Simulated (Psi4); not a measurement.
# PbSe (SMILES [Se][Pb]): MP2/def2-TZVPPD (density fitting, core potential, density fitting for correlation, sweep point 5)

Aim: the vertical electron affinity of PbSe at MP2/def2-TZVPPD (density fitting, core potential, density fitting for correlation, sweep point 5), from 2 runs. Input form: a Python script.

The calculation is run with Psi4 1.11.

**1. The molecule**

PbSe has 2 atoms, charge 0, and is taken as a singlet. SMILES: `[Se][Pb]`. The shape comes from GFN2-xTB, which is rough for such elements, and wasn't checked as a minimum.

Bond lengths: Se1–Pb2 2.392 Å.

**2. A single-point energy at MP2/def2-TZVPPD (density fitting, core potential, density fitting for correlation, sweep point 5)**

Input file run.py:

```python
import psi4

psi4.set_memory(1600000000)
psi4.set_num_threads(1)
psi4.set_output_file('pbse.out', False)

molecule = psi4.geometry("""
Se     0.000000     0.000000     0.000000
Pb     0.000000     0.000000     2.392190
symmetry c1
""")

psi4.set_options({
    'basis': 'def2-TZVPPD',
    'puream': True,
    'scf_type': 'df',
    'num_frozen_docc': 13,
})

energy_value = psi4.energy("mp2", molecule=molecule)
print(f'mp2 energy: {energy_value:.10f} Eh')
```

Command:

```bash
$ python run.py
```

pbse.out:

```text
[...]
    !!!  WARNING: ECP capability is in beta. Please check occupations closely.  !!!
[...]
  Running in c1 symmetry.
[...]
  Nuclear repulsion =  165.465349149172994
[...]
  Multiplicity = 1
[...]
  Nalpha       = 28
  Nbeta        = 28
[...]
    Number of basis functions: 113
[...]
   @DF-RHF iter   1: -2590.94207880673775   -3.57162e+00   1.68954e-02 DIIS/ADIIS
[...]
   @DF-RHF iter  13: -2591.73523270943315   -1.95541e-11   3.70613e-09 DIIS
[...]
    Orbital Energies [Eh]
    ---------------------
    Doubly Occupied:
       1A   -460.791421     2A    -60.595114     3A    -54.195318
       4A    -54.195266     5A    -54.195266     6A     -8.858904
       7A     -6.590775     8A     -6.589288     9A     -6.589288
      10A     -6.212789    11A     -3.898908    12A     -3.898908
      13A     -3.889784    14A     -2.578164    15A     -2.577160
      16A     -2.577160    17A     -2.575827    18A     -2.575827
      19A     -1.120826    20A     -1.120826    21A     -1.120329
      22A     -1.111944    23A     -1.111944    24A     -0.837643
      25A     -0.585158    26A     -0.336463    27A     -0.322188
      28A     -0.322188
[...]
  @DF-RHF Final Energy: -2591.73523270943315
   => Energetics <=
    Nuclear Repulsion Energy =            165.4653491491729937
    One-Electron Energy =               -4011.6518026233929959
    Two-Electron Energy =                1254.4512207647871946
    Total Energy =                      -2591.7352327094326938
[...]
 Multipole Moments:
 ------------------------------------------------------------------------------------
     Multipole            Electronic (a.u.)      Nuclear  (a.u.)        Total (a.u.)
 ------------------------------------------------------------------------------------
 L = 1.  Multiply by 2.5417464519 to convert [e a0] to [Debye]
 Dipole X            :          0.0000002            0.0000000            0.0000002
 Dipole Y            :          0.0000000            0.0000000            0.0000000
 Dipole Z            :         85.3050758          -83.4269711            1.8781047
 Magnitude           :                                                    1.8781047
[...]
```

Standard output:

```text
mp2 energy: -2592.3929146608 Eh
```

Wall time 3.6 s (1 thread of Intel Xeon Platinum 8488C (Sapphire Rapids), shared host); peak memory 0.27 GiB.

**3. The doublet anion**

Input file run.py:

```python
import psi4

psi4.set_memory(1600000000)
psi4.set_num_threads(1)
psi4.core.set_output_file('pbse.out', False)

geom = psi4.geometry("""
-1 2
Se     0.000000     0.000000     0.000000
Pb     0.000000     0.000000     2.392190
symmetry c1
""")

psi4.set_options(dict(basis='def2-TZVPPD', reference='uhf', puream=True, scf_type='df', num_frozen_docc=13, maxiter=150))

e_tot = psi4.energy("mp2")
print(f'total energy {e_tot:.8f} hartree = {e_tot * 27.211386:.5f} eV')
for k, v in sorted(psi4.core.scalar_variables().items()):
    print(f'{k:45s} {v:18.10f}')
```

Command:

```bash
$ python run.py
```

pbse.out:

```text
[...]
    !!!  WARNING: ECP capability is in beta. Please check occupations closely.  !!!
[...]
  Running in c1 symmetry.
[...]
  Nuclear repulsion =  165.465349149172994
[...]
  Multiplicity = 2
[...]
  Nalpha       = 29
  Nbeta        = 28
[...]
    Number of basis functions: 113
[...]
   @DF-UHF iter   1: -2590.89690844211646   -3.52645e+00   1.71451e-02 DIIS/ADIIS
[...]
   @DF-UHF iter  19: -2591.75519861085422   -4.09273e-12   5.56109e-09 DIIS
[...]
   @S^2 Observed:                7.676140513E-01
[...]
    Orbital Energies [Eh]
    ---------------------
    Alpha Occupied:
       1A   -460.590485     2A    -60.394765     3A    -53.995240
       4A    -53.995048     5A    -53.994928     6A     -8.659082
       7A     -6.391558     8A     -6.389863     9A     -6.389837
      10A     -5.990626    11A     -3.677435    12A     -3.673195
      13A     -3.669489    14A     -2.379500    15A     -2.378884
      16A     -2.376825    17A     -2.375592    18A     -2.375225
      19A     -0.904144    20A     -0.896484    21A     -0.895087
      22A     -0.895080    23A     -0.888725    24A     -0.645107
      25A     -0.403694    26A     -0.162274    27A     -0.145106
      28A     -0.132044    29A     -0.038189
    Alpha Virtual:
[...]
  @DF-UHF Final Energy: -2591.75519861085422
   => Energetics <=
    Nuclear Repulsion Energy =            165.4653491491729937
    One-Electron Energy =               -4023.1804319419979947
    Two-Electron Energy =                1265.9598841819706649
    Total Energy =                      -2591.7551986108542224
  UHF NO Occupations:
  HONO-2 :   27  A 1.9977886
  HONO-1 :   28  A 1.9959094
[...]
 Multipole Moments:
 ------------------------------------------------------------------------------------
     Multipole            Electronic (a.u.)      Nuclear  (a.u.)        Total (a.u.)
 ------------------------------------------------------------------------------------
 L = 1.  Multiply by 2.5417464519 to convert [e a0] to [Debye]
 Dipole X            :          0.0000006            0.0000000            0.0000006
 Dipole Y            :          0.0000003            0.0000000            0.0000003
 Dipole Z            :         85.0731043          -83.4269711            1.6461332
 Magnitude           :                                                    1.6461332
[...]
```

Standard output:

```text
total energy -2592.41502808 hartree = -70543.20600 eV
CURRENT CORRELATION ENERGY                         -0.6598294738
CURRENT ENERGY                                  -2592.4150280847
CURRENT REFERENCE ENERGY                        -2591.7551986109
CUSTOM SCS-MP2 CORRELATION ENERGY                  -0.5938768957
CUSTOM SCS-MP2 TOTAL ENERGY                     -2592.3490755066
DD SOLVATION ENERGY                                 0.0000000000
HF KINETIC ENERGY                                2462.6666905806
HF POTENTIAL ENERGY                             -5054.4218891914
HF TOTAL ENERGY                                 -2591.7551986109
HF VIRIAL RATIO                                     2.0524181809
MP2 CORRELATION ENERGY                             -0.6598294738
MP2 DOUBLES ENERGY                                 -0.6598294738
MP2 OPPOSITE-SPIN CORRELATION ENERGY               -0.4314620051
MP2 SAME-SPIN CORRELATION ENERGY                   -0.2283674687
MP2 SINGLES ENERGY                                 -0.0000000000
MP2 TOTAL ENERGY                                -2592.4150280847
NUCLEAR REPULSION ENERGY                          165.4653491492
ONE-ELECTRON ENERGY                             -4023.1804319420
PCM POLARIZATION ENERGY                             0.0000000000
PE ENERGY                                           0.0000000000
SCF ITERATION ENERGY                            -2591.7551986109
SCF ITERATIONS                                     19.0000000000
SCF TOTAL ENERGY                                -2591.7551986109
SCS-MP2 CORRELATION ENERGY                         -0.5938768957
SCS-MP2 TOTAL ENERGY                            -2592.3490755066
TWO-ELECTRON ENERGY                              1265.9598841820
```

Wall time 4.8 s (1 thread of Intel Xeon Platinum 8488C (Sapphire Rapids), shared host); peak memory 0.27 GiB.

**4. Results**

At MP2/def2-TZVPPD (density fitting, core potential, density fitting for correlation, sweep point 5), 13 core orbitals frozen:

| quantity | value |
| --- | --- |
| singlet PbSe: total energy | -2592.39291 Eh |
| singlet PbSe: HOMO energy (Hartree–Fock orbitals) | -8.77 eV |
| singlet PbSe: LUMO energy (Hartree–Fock orbitals) | -0.07 eV |
| singlet PbSe: HOMO–LUMO gap (Hartree–Fock orbitals) | 8.70 eV |
| singlet PbSe: correlation energy (13 core orbitals frozen) | -657.7 mEh |
| doublet anion: total energy | -2592.41503 Eh |
| doublet anion: HOMO energy (Hartree–Fock orbitals) (highest over α and β) | -1.04 eV |
| doublet anion: LUMO energy (Hartree–Fock orbitals) (lowest over α and β) | 4.32 eV |
| doublet anion: correlation energy (13 core orbitals frozen) | -659.8 mEh |
| doublet anion: ⟨S²⟩ of the reference determinant | 0.768 |
| vertical electron affinity (to the doublet anion) | 0.602 eV |

In words: At fixed nuclei the extra electron is bound by 0.60 eV (13.9 kcal/mol).
